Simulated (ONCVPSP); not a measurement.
# An ONCV potential for Cu, from input to tests

Aim: build the potential from the settings below, then test how well it stands in for the atom: other configurations, scattering, ghost states and the plane-wave cutoff that it needs.

Method: ONCVPSP 4.0.1.1 (patched build), PBE, scalar-relativistic.

## Step 1: Settings

The settings as typed:

- element: copper (Cu, Z = 29)
- type: optimised norm-conserving Vanderbilt (ONCV)
- frozen core: [Ne]
- valence charge: 19
- reference configuration: 3s2 3p6 3d10 4s1
- partial waves: 3s+4s: rc 1.40 bohr, ncon 4, nbas 7, qcut 7.6 1/bohr, 2 projectors; 3p: rc 0.65 bohr, ncon 4, nbas 7, qcut 10.8 1/bohr, 2 projectors, debl 3 Ha; 3d: rc 1.60 bohr, ncon 4, nbas 9, qcut 7.6 1/bohr, 1 projector
- local potential: polynomial inside 0.45 bohr (lpopt 5, dvloc0 6 Ha)
- core correction: not asked for

The nodes and maxima of the atom's own shells, from an earlier all-electron run, set the scale for the radii.

All-electron outer shells of the reference configuration (PBE, scalar-relativistic, ld1.x):

```
shell  level (eV)  outermost node (bohr)  outermost maximum (bohr)
   2p     -916.98                      –                      0.16
   3s     -114.70                   0.29                      0.61
   3p      -72.14                   0.26                      0.62
   3d       -5.04                      –                      0.60
   4s       -4.61                   0.89                      2.27
   4p       -0.70                   0.97                      3.65
```

## Step 2: The generation run

Cu.dat

```
# ATOM AND REFERENCE CONFIGURATION
# atsym  z   nc   nv     iexc    psfile
  Cu 29.00    3    4        4      upf
#
#   n    l    f
    1    0    2.00
    2    0    2.00
    2    1    6.00
    3    0    2.00
    3    1    6.00
    3    2   10.00
    4    0    1.00
#
# PSEUDOPOTENTIAL AND OPTIMIZATION
# lmax
    2
#
#   l,   rc,      ep,       ncon, nbas, qcut
    0    1.40    0.00    4    7    7.60
    1    0.65    0.00    4    7   10.80
    2    1.60    0.00    4    9    7.60
#
# LOCAL POTENTIAL
# lloc, lpopt,  rc(5),   dvloc0
    4    5    0.45    6.00
#
# VANDERBILT-KLEINMAN-BYLANDER PROJECTORs
# l, nproj, debl
    0    2    1.60
    1    2    3.00
    2    1    1.00
#
# MODEL CORE CHARGE
# icmod, fcfact, rcfact
    0    0.00    0.00
#
# LOG DERIVATIVE ANALYSIS
# epsh1, epsh2, depsh
   -6.00    5.00    0.04
#
# OUTPUT GRID
# rlmax, drl
    6.00    0.01
#
# TEST CONFIGURATIONS
# ncnf
    4
# nvcnf
#   n    l    f
    4
    3    0    2.00
    3    1    6.00
    3    2   10.00
    4    0    0.00
#
    4
    3    0    2.00
    3    1    6.00
    3    2    9.00
    4    0    0.00
#
    4
    3    0    2.00
    3    1    6.00
    3    2    8.00
    4    0    0.00
#
    4
    3    0    2.00
    3    1    6.00
    3    2   10.00
    4    0    0.50
#
```

Run with:

```sh
oncvpsp.x < Cu.dat > Cu.out
```

The output, Cu.out (without the consistency checks and plot data):

```text
ONCVPSP  (Optimized Norm-Conservinng Vanderbilt PSeudopotential)
scalar-relativistic version 4.0.1.1, modified

#   n    l    f        energy (Ha)
    1    0    2.00    -3.2527452E+02
    2    0    2.00    -3.9045224E+01
    2    1    6.00    -3.3698282E+01
    3    0    2.00    -4.2152924E+00
    3    1    6.00    -2.6512387E+00
    3    2   10.00    -1.8516466E-01
    4    0    1.00    -1.6941097E-01

Reference configufation results
  iterations    31
  all-electron total energy (Ha)   -1.65484922D+03

Begin loop to  construct optimized pseudo wave functions
and semi-local pseudopoentials for all angular momenta

Calculating optimized projector #   1

 for l=   0

    Fraction of norm inside rc  0.981178
    Optimizing pswf for qcut=   7.59 a_B^-1,  ecut=  28.79 Ha
    Residual kinetic energy error=  2.23D-06 Ha

    Energy error per electron        Cutoff
         Ha          eV             Ha
         0.01000     0.27211       13.36
         0.00100     0.02721       17.23
         0.00010     0.00272       20.40
         0.00001     0.00027       23.14

Calculating optimized projector #   2

 for l=   0

    Fraction of norm inside rc  0.056748
    Optimizing pswf for qcut=   7.59 a_B^-1,  ecut=  28.79 Ha
    Residual kinetic energy error=  2.29D-05 Ha

    Energy error per electron        Cutoff
         Ha          eV             Ha
         0.01000     0.27211        8.76
         0.00100     0.02721       12.61
         0.00010     0.00272       17.51
         0.00001     0.00027       45.43

   Wellstate for l =  1  n =  4
     eigenvalue =   0.3488
     asymptotic potential =   0.8488
     half-point radius =  3.1453

Calculating optimized projector #   1

 for l=   1

    Fraction of norm inside rc  0.414618
    Optimizing pswf for qcut=  10.79 a_B^-1,  ecut=  58.26 Ha
    Residual kinetic energy error=  5.97D-03 Ha

    Energy error per electron        Cutoff
         Ha          eV             Ha
         0.01000     0.27211       35.63
         0.00100     0.02721      174.18
         0.00010     0.00272      320.36
         0.00001     0.00027      368.00

Calculating optimized projector #   2

 for l=   1

    Fraction of norm inside rc  0.029191
    Optimizing pswf for qcut=  10.79 a_B^-1,  ecut=  58.26 Ha
    Residual kinetic energy error=  5.98D-04 Ha

    Energy error per electron        Cutoff
         Ha          eV             Ha
         0.01000     0.27211       25.32
         0.00100     0.02721       37.18
         0.00010     0.00272      271.53
         0.00001     0.00027      468.56

Calculating optimized projector #   1

 for l=   2

    Fraction of norm inside rc  0.843189
    Optimizing pswf for qcut=   7.60 a_B^-1,  ecut=  28.90 Ha
    Residual kinetic energy error=  2.23D-03 Ha

    Energy error per electron        Cutoff
         Ha          eV             Ha
         0.01000     0.27211       25.59
         0.00100     0.02721       43.63
         0.00010     0.00272      118.43
         0.00001     0.00027      190.31

Construct Vanderbilt / Kleinmman-Bylander projectors

B matrix Hermiticity error, ll=   0
   1   2    4.1653E-04

  Orthonormal projector coefficients  2.8038E+01  2.2502E+00

B matrix Hermiticity error, ll=   1
   1   2    3.8847E-04

  Orthonormal projector coefficients  4.6627E+01  1.3846E+01

Pseudoatom total energy -184.310646

Diagnostic tests using Vanderbilt-Kleinman-Bylander pseudopotentials
  1 or more projectors used as specified by nproj input data

   l    rcore       rmatch      e in        delta e   norm test  slope test

   0   1.4020244   1.4445929  -4.2152924   0.0000052   1.0002304   1.0001990
   0   1.4020244   1.4445929  -0.1694110   0.0000025   1.0000278   1.0000215

   1   0.6519496   0.6717442  -2.6512387  -0.0000721   1.0002284   1.0004489
   1   0.6519496   0.6717442   0.3487613   0.0001344   1.0006141   1.0006141

   2   1.6088262   1.6576736  -0.1851647  -0.0000035   0.9999978   1.0000016

 Testing for bound ghosts
   n   l    E NL Schr. Eq   E Basis Diag.   E Cutoff

   1   0       -4.215287       -4.215240     97.13
   2   0       -0.169408       -0.069440     97.13

   2   1       -2.651311       -2.617428    520.06

   3   2       -0.185168       -0.183374    133.24

 Testing for highly-localized positive-energy ghosts
       l    <radius>/rc     E Basis Diag.   E Cutoff

       0        0.855899        5.304978     97.13  WARNING - GHOST(+)

Test configuration 0

   n   l     f        eae           eps        diff
   1   0  2.0000 -325.27451999
   2   0  2.0000  -39.04522397
   2   1  6.0000  -33.69828223
   3   0  2.0000   -4.21529237   -4.21528713    5.24D-06
   3   1  6.0000   -2.65123870   -2.65131077   -7.21D-05
   3   2 10.0000   -0.18516466   -0.18516812   -3.46D-06
   4   0  1.0000   -0.16941097   -0.16940846    2.51D-06

    Total energies and differences
      AE_ref= -1.65484922D+03  AE_tst= -1.65484922D+03  dif=  0.00D+00
      PS_ref= -1.84310646D+02  PS_tst= -1.84310646D+02  dif= -2.66D-11
      PSP excitation error=  2.66D-11

Test configuration 1

   n   l     f        eae           eps        diff
   1   0  2.0000 -325.59186900
   2   0  2.0000  -39.35290449
   2   1  6.0000  -34.00678728
   3   0  2.0000   -4.53200588   -4.53274340   -7.38D-04
   3   1  6.0000   -2.96913099   -2.96901777    1.13D-04
   3   2 10.0000   -0.50194273   -0.50309117   -1.15D-03

    Total energies and differences
      AE_ref= -1.65484922D+03  AE_tst= -1.65454971D+03  dif=  3.00D-01
      PS_ref= -1.84310646D+02  PS_tst= -1.84011560D+02  dif=  2.99D-01
      PSP excitation error=  4.28D-04

Test configuration 2

   n   l     f        eae           eps        diff
   1   0  2.0000 -326.21755518
   2   0  2.0000  -39.99094519
   2   1  6.0000  -34.64342349
   3   0  2.0000   -5.15541721   -5.16267928   -7.26D-03
   3   1  6.0000   -3.58743895   -3.59430368   -6.86D-03
   3   2  9.0000   -1.08881248   -1.08975251   -9.40D-04

    Total energies and differences
      AE_ref= -1.65484922D+03  AE_tst= -1.65376575D+03  dif=  1.08D+00
      PS_ref= -1.84310646D+02  PS_tst= -1.83225801D+02  dif=  1.08D+00
      PSP excitation error= -1.38D-03

Test configuration 3

psatom: WARNING lschvkbb convergence error n,l,iter=   3   2   3
ea(ii),et,emin,emax -1.851681E-01 -2.036849E-01 -2.036849E-01 -2.036849E-01
run_config: WARNING for fully non-local PS atom, stg. 1
 WARNING no output for configuration 4

Test configuration 4

   n   l     f        eae           eps        diff
   1   0  2.0000 -325.42463590
   2   0  2.0000  -39.19106666
   2   1  6.0000  -33.84449351
   3   0  2.0000   -4.36527124   -4.36542163   -1.50D-04
   3   1  6.0000   -2.80180085   -2.80162857    1.72D-04
   3   2 10.0000   -0.33555824   -0.33599792   -4.40D-04
   4   0  0.5000   -0.29759291   -0.29722413    3.69D-04

    Total energies and differences
      AE_ref= -1.65484922D+03  AE_tst= -1.65473295D+03  dif=  1.16D-01
      PS_ref= -1.84310646D+02  PS_tst= -1.84194506D+02  dif=  1.16D-01
      PSP excitation error=  1.36D-04
```

It took 2.5 s on 1 thread of Intel Xeon Platinum 8559C, shared host.

All-electron and pseudo partial waves u(r) = r·R(r), from the program's wave files:

```csv
r (bohr),3d AE,3d PS,3p AE,3p PS
0.080,0.0625,0.0039,-0.5403,0.0508
0.160,0.2643,0.0294,-0.5853,0.2004
0.240,0.5030,0.0921,-0.1376,0.4202
0.320,0.7050,0.1987,0.3993,0.6637
0.400,0.8473,0.3456,0.8261,0.9020
0.480,0.9314,0.5210,1.0946,1.1031
0.560,0.9677,0.7056,1.2209,1.2206
0.640,0.9691,0.8754,1.2422,1.2419
0.720,0.9476,1.0081,1.1952,1.1949
0.800,0.9121,1.0886,1.1088,1.1085
0.880,0.8687,1.1128,1.0031,1.0029
0.960,0.8218,1.0864,0.8916,0.8914
1.040,0.7740,1.0194,0.7823,0.7821
1.120,0.7269,0.9248,0.6798,0.6796
1.200,0.6815,0.8175,0.5863,0.5862
1.280,0.6384,0.7142,0.5028,0.5027
1.360,0.5977,0.6290,0.4292,0.4292
1.440,0.5596,0.5675,0.3652,0.3651
1.520,0.5241,0.5248,0.3097,0.3097
1.600,0.4910,0.4910,0.2621,0.2621
1.680,0.4602,0.4602,0.2213,0.2213
1.760,0.4317,0.4317,0.1866,0.1866
1.840,0.4051,0.4051,0.1571,0.1571
1.920,0.3804,0.3804,0.1322,0.1321
2.000,0.3574,0.3574,0.1110,0.1110
2.080,0.3361,0.3361,0.0932,0.0932
```

## Step 3: The configuration tests of the same run

1 test gave no usable energy difference (3s2 3p6 3d8 4s0).

The tests as a table, with energies relative to 3s2 3p6 3d10 4s1.

| valence configuration | charge | ΔE all-electron (eV) | error AE − PS (meV) |
| --- | --- | --- | --- |
| 3s2 3p6 3d10 4s0 | +1 | 8.150 | +12 |
| 3s2 3p6 3d9 4s0 | +2 | 29.483 | -38 |
| 3s2 3p6 3d10 4s0.5 | +0.5 | 3.164 | +3.7 |

## Step 4: Logarithmic derivatives

Taken from the files of the generation run. The phase is arctan(r·R′/R) of the radial function R, unwrapped, with energies in Ha. A pole is an energy at which the radial function vanishes at the test radius. The pseudo phase is shifted by a multiple of π to meet the all-electron one at the reference energy. Levels narrower than the energy grid can be missing from the poles. The last column is the largest difference on the grid between −0.5 and +0.5 Ha.

```tsv
channel	radius (bohr)	reference (Ha)	poles AE	poles PS	window around the reference with phases within 0.05 rad (Ha)	largest difference near zero (rad)
s	1.42	-0.17	-3.97	-3.97	below 5.0	0.000
p	0.66	-2.65	none	none	the whole range	0.000
d	1.63	-0.19	0.17	0.19	below 0.7	0.029
```

Phases (rad) along the scan:

```csv
E (Ha),d AE,d PS,s AE,s PS
-5.96,1.361,1.360,1.212,1.212
-5.40,1.348,1.347,1.122,1.122
-4.84,1.334,1.333,0.797,0.796
-4.28,1.316,1.315,-1.249,-1.249
-3.72,1.293,1.293,-1.675,-1.675
-3.16,1.264,1.265,-1.792,-1.792
-2.60,1.223,1.225,-1.869,-1.869
-2.04,1.161,1.165,-1.944,-1.944
-1.48,1.047,1.057,-2.035,-2.035
-0.92,0.739,0.763,-2.163,-2.163
-0.36,-0.716,-0.707,-2.365,-2.365
0.20,-1.591,-1.578,-2.711,-2.711
0.76,-1.870,-1.817,-3.242,-3.243
1.32,-2.156,-2.002,-3.764,-3.768
1.88,-2.720,-2.255,-4.098,-4.103
2.44,-3.634,-2.719,-4.291,-4.298
3.00,-4.162,-3.449,-4.410,-4.420
3.56,-4.389,-4.004,-4.491,-4.503
4.12,-4.509,-4.294,-4.549,-4.568
4.68,-4.585,-4.474,-4.593,-4.626
```

## Step 5: Convergence and ghost test

From the same output: the cutoffs (Ha) at which the residual kinetic energy of the hardest occupied pseudo-wave falls to 1 and 0.1 mHa per electron are 174 Ha and 320 Ha.

The program's own ghost test: no bound ghost flagged; GHOST(+) flagged for s at 144.4 eV.

Cutoff (Ha) at which the first wave of each channel reaches a given error (Ha per electron):

```csv
error,s,p,d
1.0e-02,13.4,35.6,25.6
3.2e-03,15.4,75.2,28.0
1.0e-03,17.2,174.2,43.6
3.2e-04,18.9,286.0,104.9
1.0e-04,20.4,320.4,118.4
3.2e-05,21.7,345.1,131.3
1.0e-05,23.1,368.0,190.3
```

## Step 6: Results

| quantity | value |
| --- | --- |
| cutoffs for 1 and 0.1 mHa per electron, occupied waves | 174 Ha and 320 Ha |
| bound ghosts | none found |
| GHOST(+) flags | s at 144 eV |
| largest test error (AE − PS) | -38 meV, for 3s2 3p6 3d9 4s0 (1 test unsolved) |
| largest phase difference near zero energy, channels read | 0.029 rad |

**Reading.** By total energies transferability is fair where solved: the largest error is 38 meV on 29.5 eV, for 3s2 3p6 3d9 4s0. Of the tests 1 gave no usable energy difference, which is a warning in itself. It counts as very hard, with 174 Ha needed at the looser tolerance. At the looser tolerance the 3p wave is the slowest; 3d needs 44 Ha. It is free of bound ghosts as far as tested. Near zero energy the phases of the channels with partial waves agree within 0.029 rad. The program also flags highly localised states, GHOST(+) (s). All of this concerns the isolated atom, not yet a solid.
